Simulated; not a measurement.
# Mo2Ru: one candidate structure, part 2 of 2

Aim: relax Mo2Ru from this start, VNi2 type (Immm, No. 71), and see where it ends.

DFT PBE, scalar-relativistic, plane waves, PAW. The steps go on from the part before.

## 4. The relaxation

Input file input.yaml:

```yaml
crystal:
  lattice:
    - [-1.3886714918, 1.9350286371, 4.2534074746]
    - [1.3886714918, -1.9350286371, 4.2534074746]
    - [1.3886714918, 1.9350286371, -4.2534074746]
  atoms:
    - { symbol: Mo, position: [0.3382902727, 0.3382902727, 0.0] }
    - { symbol: Mo, position: [0.6617097273, 0.6617097273, 0.0] }
    - { symbol: Ru, position: [0.0, 0.0, 0.0] }
basis:
  ecutwfc: 420
kpoints:
  mp_grid: { grid: [18, 18, 18] }
hamiltonian:
  xc: pbe
scf:
  occupations: { method: gaussian, width: 0.1 }
output:
  forces: true
  stress: true
  eigenvalues: true
relax:
  adjacent_minimum: "off"
  f_tol: 0.01
  max_steps: 80
  cell: { stress_tol: 0.05 }
```

Log:

```text
Warning: RAYON_NUM_THREADS=1 ignored (pool sized by the plan → 1); use --threads N
basis.fft_grid_basis auto: the FFT boxes are laid along the combinations [[1, 0, 1], [0, 1, 1], [0, 0, 1]] of the cell's own vectors, 3.870, 2.777 and 4.875 Å long. The dense box has 27×20×36 points. Along the cell's own vectors, as sized, it would have 36×36×36, 2.40 times as many. Of the 8 symmetry operations that the crystal satisfies within crystal.symmetry.tolerance (time reversal apart; of a slab, those that keep its plane) the dense box along the cell's own vectors carries 8, and the one as laid loses 6 of those. basis.fft_grid_basis: typed keeps the cell's own vectors: state it where this run's energies or levels are differenced outside the engine with another run's, or held beside a run that keeps those vectors.
Engine: dft, aarch64-unknown-linux-gnu
Pseudopotentials: kind: paw
Pseudopotential: Mo, paw, valence charge 14, recommended cutoff 420 eV (normal), Mo.paw
Pseudopotential: Ru, paw, valence charge 16, recommended cutoff 420 eV (normal), Ru.paw
Functional definition: PBE
  parameter kappa = 0.804
  parameter beta = 0.06672455060314922
  exchange = pbe_x(kappa = kappa, mu = beta*pi^2/3)
  correlation = pbe_c(beta = beta)
Crystal: 3 atoms, lattice volume = 45.718 Å³
Basis set: ecut = 420 eV, 889 PW (Γ), FFT grids on a1+a3, a2+a3, a3, exchange–correlation on 54×40×72 points (8 copies of the dense FFT grid, shifted against one another)
Bands: 27, of which v1, the nominal top of the filled ones, is band 22 counted from 1 (21 counted from 0)
Symmetry: 8 space group operations
Space group: Immm (ITA 71), of the structure as read, at distance tolerance 3.6e-5 Å
k-points: 865 of 5832
Non-local potential: Mo, projectors of the file, l = 0: 3, l = 1: 2, l = 2: 2, l = 3: 1
Non-local potential: Ru, projectors of the file, l = 0: 3, l = 1: 2, l = 2: 2, l = 3: 1
PAW form: soft (Blöchl's): semilocal exchange-correlation on the pseudo side does not see the compensation charge
PAW one-centre angular grid: Mo, 590 points (default); XC on 64 Gauss nodes
PAW one-centre angular grid: Ru, 590 points (default); XC on 64 Gauss nodes
Initial density: superposition of atomic densities (neutral atoms: chi_scale 0, normalization atom), corrected by the library's trained network
Initial wavefunctions: pseudopotential atomic-orbital guess
Functional: x = pbe(κ = 0.804, μ = 0.2195149727645171), c = pbe(β = 0.06672455060314922)
SCF iter   1: F=—  HF=-15790.161663 eV  |F-HF|=—  |Δ(HF+E_count)|=         —  Δρ=7.10e-3  dr2=1.74e-2  ethr=1.77e-3  ⟨swp⟩=5.0  Hψ=86313  notcnv=0
preconditioner: auto → Kerker (q_TF=auto, 2.711 Å⁻¹)  [metal: Δε(μ)=0.000 eV  Ē_g=4.317 eV  σ=0.100 eV  W_gap=0.00  n_scr=10 (ndim 8)  ℏωp=24.6 eV  f_vac=0.000  D(μ)=3.12/eV (n_scr^D=34)]
SCF iter   2: F=—  HF=-15790.162061 eV  |F-HF|=—  |Δ(HF+E_count)|=   3.98e-4  Δρ=3.68e-3  dr2=4.09e-3  ethr=3.95e-5  ⟨swp⟩=2.0  Hψ=37175  notcnv=0
SCF iter   3: F=—  HF=-15790.161959 eV  |F-HF|=—  |Δ(HF+E_count)|=   1.02e-4  Δρ=5.19e-4  dr2=7.28e-5  ethr=9.29e-6  ⟨swp⟩=2.4  Hψ=35380  notcnv=0
SCF iter   4: F=—  HF=-15790.161950 eV  |F-HF|=—  |Δ(HF+E_count)|=   8.94e-6  Δρ=1.02e-4  dr2=5.14e-6  ethr=1.66e-7  ⟨swp⟩=2.4  Hψ=39956  notcnv=0
SCF iter   5: F=—  HF=-15790.161949 eV  |F-HF|=—  |Δ(HF+E_count)|=   6.01e-7  Δρ=2.97e-5  dr2=3.02e-7  ethr=1.17e-8  ⟨swp⟩=2.0  Hψ=30757  notcnv=0
SCF iter   6: F=-15790.161949 eV  HF=-15790.161949 eV  |F-HF|=2.51e-10  |Δ(HF+E_count)|=   2.26e-8  Δρ=5.99e-6  dr2=8.69e-9  ethr=2.27e-10  ⟨swp⟩=5.0  Hψ=87211  notcnv=0
SCF 1 converged in 6 iterations: F = -15790.161949 eV  dr2 = 8.69e-9
relax step   1: F+E_penalty+E_count = -15790.16194933 eV  Δ(F+E_penalty+E_count) = +0.000e0 eV  max|allowed force component| = 1.036e-2 eV/Å  Δτ_max = 0.0000 Å  P = -0.041 GPa  Ω = 45.718 Å³  (6 SCF iters, dr2 threshold 1.00e-7 eV, accepted)
Crystal: 3 atoms, lattice volume = 45.702 Å³
Basis set: ecut = 420 eV, 881 PW (Γ), FFT grids on a1+a3, a2+a3, a3, exchange–correlation on 54×40×72 points (8 copies of the dense FFT grid, shifted against one another)
Initial density: handed on by an earlier stage of this run
Initial wavefunctions: those handed on with the density
iter 1 solved again at ethr=5.80e-8 eV; its pass at ethr=3.10e-3 eV (dr2=2.55e-5 eV) is discarded
SCF iter   1: F=—  HF=-15790.162008 eV  |F-HF|=—  |Δ(HF+E_count)|=         —  Δρ=3.07e-4  dr2=1.75e-5  ethr=5.80e-8  ⟨swp⟩=3.0  Hψ=121051  notcnv=0
preconditioner: auto → Kerker (q_TF=auto, 2.711 Å⁻¹)  [metal: Δε(μ)=0.001 eV  Ē_g=4.321 eV  σ=0.100 eV  W_gap=0.01  n_scr=10 (ndim 8)  ℏωp=24.6 eV  f_vac=0.000  D(μ)=3.13/eV (n_scr^D=34)]
SCF iter   2: F=—  HF=-15790.162007 eV  |F-HF|=—  |Δ(HF+E_count)|=   1.59e-6  Δρ=1.71e-4  dr2=6.24e-6  ethr=3.99e-8  ⟨swp⟩=1.0  Hψ=23355  notcnv=0
SCF iter   3: F=—  HF=-15790.162006 eV  |F-HF|=—  |Δ(HF+E_count)|=   3.61e-7  Δρ=1.91e-5  dr2=1.66e-7  ethr=1.42e-8  ⟨swp⟩=2.3  Hψ=38690  notcnv=0
iter 4 did not close the SCF: its close was put off for the readings that it lacked (scf_convergence_deferred on its scf_iter line)
SCF iter   4: F=-15790.162006 eV  HF=-15790.162006 eV  |F-HF|=1.95e-9  |Δ(HF+E_count)|=   1.54e-8  Δρ=3.23e-6  dr2=3.87e-9  ethr=3.77e-10  ⟨swp⟩=2.0  Hψ=31987  notcnv=0
iter 5 did not close the SCF: its close was put off for the readings that it lacked (scf_convergence_deferred on its scf_iter line)
SCF iter   5: F=-15790.162006 eV  HF=-15790.162006 eV  |F-HF|=6.37e-11  |Δ(HF+E_count)|=  5.89e-10  Δρ=6.01e-7  dr2=1.68e-10  ethr=8.79e-12  ⟨swp⟩=2.0  Hψ=32724  notcnv=0
SCF iter   6: F=-15790.162006 eV  HF=-15790.162006 eV  |F-HF|=0.00e0  |Δ(HF+E_count)|=  2.55e-11  Δρ=1.41e-7  dr2=7.60e-12  ethr=1.00e-12  ⟨swp⟩=1.7  Hψ=52342  notcnv=0
SCF 2 converged in 6 iterations: F = -15790.162006 eV  dr2 = 7.60e-12
relax step   2: F+E_penalty+E_count = -15790.16200623 eV  Δ(F+E_penalty+E_count) = -5.689e-5 eV  max|allowed force component| = 3.118e-3 eV/Å  Δτ_max = 0.0010 Å  P = +0.053 GPa  Ω = 45.702 Å³  energy of the carried Pulay correction = +4.891e-6 eV  (6 SCF iters, dr2 threshold 1.02e-7 eV, accepted)
Crystal: 3 atoms, lattice volume = 45.714 Å³
iter 1 solved again at ethr=1.09e-8 eV; its pass at ethr=3.10e-3 eV (dr2=4.80e-6 eV) is discarded
SCF iter   1: F=—  HF=-15790.162019 eV  |F-HF|=—  |Δ(HF+E_count)|=         —  Δρ=1.23e-4  dr2=4.98e-6  ethr=1.09e-8  ⟨swp⟩=2.6  Hψ=114366  notcnv=0
preconditioner: auto → Kerker (q_TF=auto, 2.711 Å⁻¹)  [metal: Δε(μ)=0.002 eV  Ē_g=4.319 eV  σ=0.100 eV  W_gap=0.01  n_scr=10 (ndim 8)  ℏωp=24.6 eV  f_vac=0.000  D(μ)=3.13/eV (n_scr^D=34)]
SCF iter   2: F=—  HF=-15790.162018 eV  |F-HF|=—  |Δ(HF+E_count)|=   1.04e-6  Δρ=6.37e-5  dr2=1.29e-6  ethr=1.09e-8  ⟨swp⟩=1.0  Hψ=23355  notcnv=0
iter 3 did not close the SCF: its close was put off for the readings that it lacked (scf_convergence_deferred on its scf_iter line)
SCF iter   3: F=-15790.162018 eV  HF=-15790.162018 eV  |F-HF|=1.57e-8  |Δ(HF+E_count)|=   1.95e-7  Δρ=9.18e-6  dr2=3.71e-8  ethr=2.93e-9  ⟨swp⟩=1.0  Hψ=23363  notcnv=0
iter 4 did not close the SCF: its close was put off for the readings that it lacked (scf_convergence_deferred on its scf_iter line)
SCF iter   4: F=-15790.162018 eV  HF=-15790.162018 eV  |F-HF|=4.91e-10  |Δ(HF+E_count)|=   6.52e-9  Δρ=1.92e-6  dr2=1.27e-9  ethr=8.42e-11  ⟨swp⟩=1.1  Hψ=23595  notcnv=0
iter 5 did not close the SCF: its close was put off for the readings that it lacked (scf_convergence_deferred on its scf_iter line)
SCF iter   5: F=-15790.162018 eV  HF=-15790.162018 eV  |F-HF|=7.28e-11  |Δ(HF+E_count)|=  2.76e-10  Δρ=4.50e-7  dr2=1.11e-10  ethr=2.89e-12  ⟨swp⟩=2.0  Hψ=42028  notcnv=0
SCF iter   6: F=-15790.162018 eV  HF=-15790.162018 eV  |F-HF|=3.64e-12  |Δ(HF+E_count)|=  1.46e-11  Δρ=9.41e-8  dr2=4.44e-12  ethr=1.00e-12  ⟨swp⟩=1.0  Hψ=50334  notcnv=0
SCF 3 converged in 6 iterations: F = -15790.162018 eV  dr2 = 4.44e-12
relax step   3: F+E_penalty+E_count = -15790.16201796 eV  Δ(F+E_penalty+E_count) = -1.173e-5 eV  max|allowed force component| = 6.015e-4 eV/Å  Δτ_max = 0.0002 Å  P = -0.019 GPa  Ω = 45.714 Å³  energy of the carried Pulay correction = +1.271e-6 eV  (6 SCF iters, dr2 threshold 6.31e-8 eV, accepted)
Initial wavefunctions: pseudopotential atomic-orbital guess (no wavefunctions were taken with the density)
iter 1 solved again at ethr=3.38e-8 eV; its pass at ethr=3.10e-3 eV (dr2=1.49e-5 eV) is discarded
SCF iter   1: F=—  HF=-15790.162018 eV  |F-HF|=—  |Δ(HF+E_count)|=         —  Δρ=2.88e-5  dr2=8.92e-9  ethr=3.38e-8  ⟨swp⟩=3.1  Hψ=154377  notcnv=0
SCF iter   2: F=—  HF=-15790.162018 eV  |F-HF|=—  |Δ(HF+E_count)|=   4.55e-8  Δρ=1.46e-5  dr2=2.24e-9  ethr=2.03e-11  ⟨swp⟩=2.2  Hψ=41728  notcnv=0
iter 3 did not close the SCF: its close was put off for the readings that it lacked (scf_convergence_deferred on its scf_iter line)
SCF iter   3: F=-15790.162018 eV  HF=-15790.162018 eV  |F-HF|=9.09e-11  |Δ(HF+E_count)|=   1.81e-7  Δρ=4.45e-7  dr2=2.24e-11  ethr=5.10e-12  ⟨swp⟩=1.0  Hψ=23355  notcnv=0
iter 4 did not close the SCF: its close was put off for the readings that it lacked (scf_convergence_deferred on its scf_iter line)
SCF iter   4: F=-15790.162018 eV  HF=-15790.162018 eV  |F-HF|=7.28e-12  |Δ(HF+E_count)|=  9.82e-11  Δρ=1.04e-7  dr2=2.09e-12  ethr=1.00e-12  ⟨swp⟩=1.0  Hψ=23355  notcnv=0
iter 5 did not close the SCF: its close was put off for the readings that it lacked (scf_convergence_deferred on its scf_iter line)
SCF iter   5: F=-15790.162018 eV  HF=-15790.162018 eV  |F-HF|=1.82e-12  |Δ(HF+E_count)|=  5.46e-12  Δρ=1.97e-8  dr2=1.31e-13  ethr=1.00e-12  ⟨swp⟩=1.0  Hψ=23355  notcnv=0
iter 6 did not close the SCF: its close was put off for the readings that it lacked (scf_convergence_deferred on its scf_iter line)
SCF iter   6: F=-15790.162018 eV  HF=-15790.162018 eV  |F-HF|=1.82e-12  |Δ(HF+E_count)|=  3.64e-12  Δρ=3.16e-9  dr2=5.13e-15  ethr=1.00e-12  ⟨swp⟩=1.0  Hψ=23355  notcnv=0
SCF iter   7: F=-15790.162018 eV  HF=-15790.162018 eV  |F-HF|=3.64e-12  |Δ(HF+E_count)|=  5.46e-12  Δρ=8.97e-10  dr2=3.68e-16  ethr=1.00e-12  ⟨swp⟩=2.0  Hψ=69295  notcnv=0
SCF 4 converged in 7 iterations: F = -15790.162018 eV  dr2 = 3.68e-16
relax step   4: F+E_penalty+E_count = -15790.16201811 eV  Δ(F+E_penalty+E_count) = -1.534e-7 eV  max|allowed force component| = 5.954e-4 eV/Å  Δτ_max = 0.0000 Å  P = -0.019 GPa  Ω = 45.714 Å³  stress off target by 3.65e-2 GPa  SCF on the basis re-selected at this cell (its energy is not comparable with the rows above)  (7 SCF iters)
basis re-selected at this cell: Δ(F+E_penalty+E_count) = -1.534e-7 eV, ΔP = -0.000 GPa vs the last step (what re-selecting the basis moved, of the pressure what is left beyond the Pulay correction that the steps carried, after the strain that the cell walked since its last selection, with what the two solves' SCF thresholds leave and, on support functions, any second-order correction that the steps lacked; it is no measure of the basis error at this ecutwfc). This SCF's stress stands 3.65e-2 GPa from its target on what of the cell is left free (relax.cell.stress_tol is 5.00e-2 GPa) and its largest allowed force component is 5.95e-4 eV/Å (relax.f_tol is 1.00e-2 eV/Å): within both
SCF converged after 7 iterations
Free energy (F): -15790.162018 eV
Harris-Foulkes:  -15790.162018 eV  (|F-HF|=3.64e-12)
Internal energy: -15790.146372 eV  (E = F + TS)
E sigma→0 (E₀):  -15790.154195 eV
Entropy (-TS):   -0.015646 eV (-5.215 meV/atom)
Fermi energy:    21.067757 eV
--- Per-component energies (eV) ---
  E_band       = -186.508672
  E_kinetic    = 1395.869429
  E_local      = -2946.451259  (includes V_loc(G=0)·N_el)
  E_nonlocal   = 628.999927
  E_hartree    = 970.861291
  E_xc         = -557.238417
  E_vxc        = -696.853765  (∫ρ·V_xc dr)
  E_paw        = -9863.373201  (= ΣΔE_a)
  E_vpaw       = -509.795499  (= ΣTr[D̂ρ^β])
  E_aug_tail   = -0.000089  (compensation charges beyond the density's cutoff)
  E_ewald      = -5418.814054
  E_smearing   = -0.015646  (= −TS)
  E_closure    = 0.000000  (closes the sum)
  Σ components = -15790.162018   (vs F -15790.162018, Δ=0.00e0)
--- Forces (eV/Å), atoms counted from 1 ---
  atom   1  Mo     0.00000000     0.00000000    -0.00059543
  atom   2  Mo     0.00000000     0.00000000     0.00059543
  atom   3  Ru     0.00000000     0.00000000     0.00000000
  max |Σ_I F_I| component: 1.08e-19 eV/Å
--- Stress (GPa, compression-positive) ---
       -0.009138       0.000000       0.000000
        0.000000      -0.011118       0.000000
        0.000000       0.000000      -0.036456
  P = ⅓ Tr σ = -0.0189 GPa (-0.189 kbar)
--- Band table (eV; the first three rows and the last of 865) ---
  k-point 0: bands = ["-51.4785", "-39.7947", "-39.5868", "-21.5477", "-21.4766", "-21.2338", "-14.1638", "-14.0688", "-13.5074", "-13.4322", "-13.4002", "-13.2415", "13.9637", "16.7422", "17.4775", "17.8580", "18.1656", "18.9792", "19.5093", "19.9424", "20.0949", "20.0980", "20.7966", "22.4225", "22.4529", "22.7879", "23.0967"]
  k-point 1: bands = ["-51.4773", "-39.7896", "-39.5864", "-21.5461", "-21.4756", "-21.2463", "-14.1597", "-14.0605", "-13.5128", "-13.4694", "-13.3835", "-13.2701", "14.0934", "16.8204", "17.5560", "17.8518", "18.1264", "19.0058", "19.4026", "19.9065", "20.0523", "20.0530", "20.7972", "22.2114", "22.4099", "22.7044", "23.3587"]
  k-point 2: bands = ["-51.4738", "-39.7751", "-39.5850", "-21.5418", "-21.4727", "-21.2821", "-14.1491", "-14.0375", "-13.5436", "-13.5309", "-13.3672", "-13.3478", "14.4641", "17.0349", "17.7432", "17.8174", "18.0118", "19.0805", "19.1260", "19.6429", "19.9635", "20.1873", "20.8733", "21.9193", "22.3357", "22.5314", "23.6698"]
  k-point 864: bands = ["-51.4783", "-39.7443", "-39.6399", "-21.5501", "-21.4663", "-21.2344", "-14.0872", "-13.8800", "-13.7056", "-13.4792", "-13.4683", "-13.2023", "15.5995", "16.1703", "16.2205", "16.5038", "18.3422", "18.7166", "19.6225", "20.0060", "20.1516", "20.4689", "21.6055", "21.6746", "22.7952", "24.5663", "24.5761"]
--- Relaxed structure (3 steps of the walk, 3 accepted, 1 SCFs on fresh bases) ---
  F+E_penalty+E_count = -15790.16201811 eV   max|allowed force component| = 5.954e-4 eV/Å   (the final SCF, on the basis selected at the relaxed cell)
  cell:  # Å, volume = 45.7136 Å³
    - [-1.3873963654336376, 1.9380016166158174, 4.250412614751683]
    - [1.3873963654336376, -1.9380016166158174, 4.250412614751683]
    - [1.3873963654336376, 1.9380016166158174, -4.250412614751683]
  atoms:
    - { symbol: Mo, position: [0.3383847331508737, 0.3383847331508737, 0.0] }
    - { symbol: Mo, position: [0.6616152668491264, 0.6616152668491264, 0.0] }
    - { symbol: Ru, position: [2.124183530028602e-21, 2.124183530028602e-21, 0.0] }
```

Wall time 3 min (1 thread of an Arm CPU, shared host); peak memory 1 GiB.

The steps of the relaxation:

| step | energy from step 1 (eV/cell) | largest force component (eV/Å) | pressure (GPa) | volume (Å³) |
| --- | --- | --- | --- | --- |
| 1 | 0.0000 | 0.0104 | -0.04 | 45.72 |
| 2 | -0.0001 | 0.0031 | 0.05 | 45.70 |
| 3 | -0.0001 | 0.0006 | -0.02 | 45.71 |
| 4 | -0.0001 | 0.0006 | -0.02 | 45.71 |

Step 1 is the start. Step 4 repeats the geometry before it on a plane-wave basis chosen anew for that cell, so its energy need not be comparable with the rows above.

Lengths and angles in the start's conventional setting:

|  | before | after | change |
| --- | --- | --- | --- |
| a (Å) | 2.777 | 2.775 | -0.1 % |
| b (Å) | 3.870 | 3.876 | +0.2 % |
| c (Å) | 8.507 | 8.501 | -0.1 % |
| volume (Å³/atom) | 15.24 | 15.24 | 0.0 % |
| shortest distance (Å) | 2.750 | 2.748 | -0.1 % |
| space group (0.01 Å) | Immm | Immm | same |

Forces and stress were held to the start's 8 operations: a distortion of lower symmetry was not tested.

## 5. Results

This closing draws on all 2 parts. Changes of volume or cell count from the first structure of part 1.

Formation energies count from the elements, computed with the same settings in runs not shown here.

| quantity | value |
| --- | --- |
| cell (conventional) | a = 2.775 Å, b = 3.876 Å, c = 8.501 Å, α = 90.00°, β = 90.00°, γ = 90.00° |
| space group | Immm (No. 71) |
| volume | 15.24 Å³/atom |
| gap on the mesh | none (metal) |
| formation energy from the elements | +0.194 eV/atom |

**Reading.** The space group stayed Immm, and from the first guess the volume went from 14.42 to 15.24 Å³/atom. The formation energy of +0.19 eV/atom is positive, so the elements lie lower than this structure; another structure of the compound can lie lower.
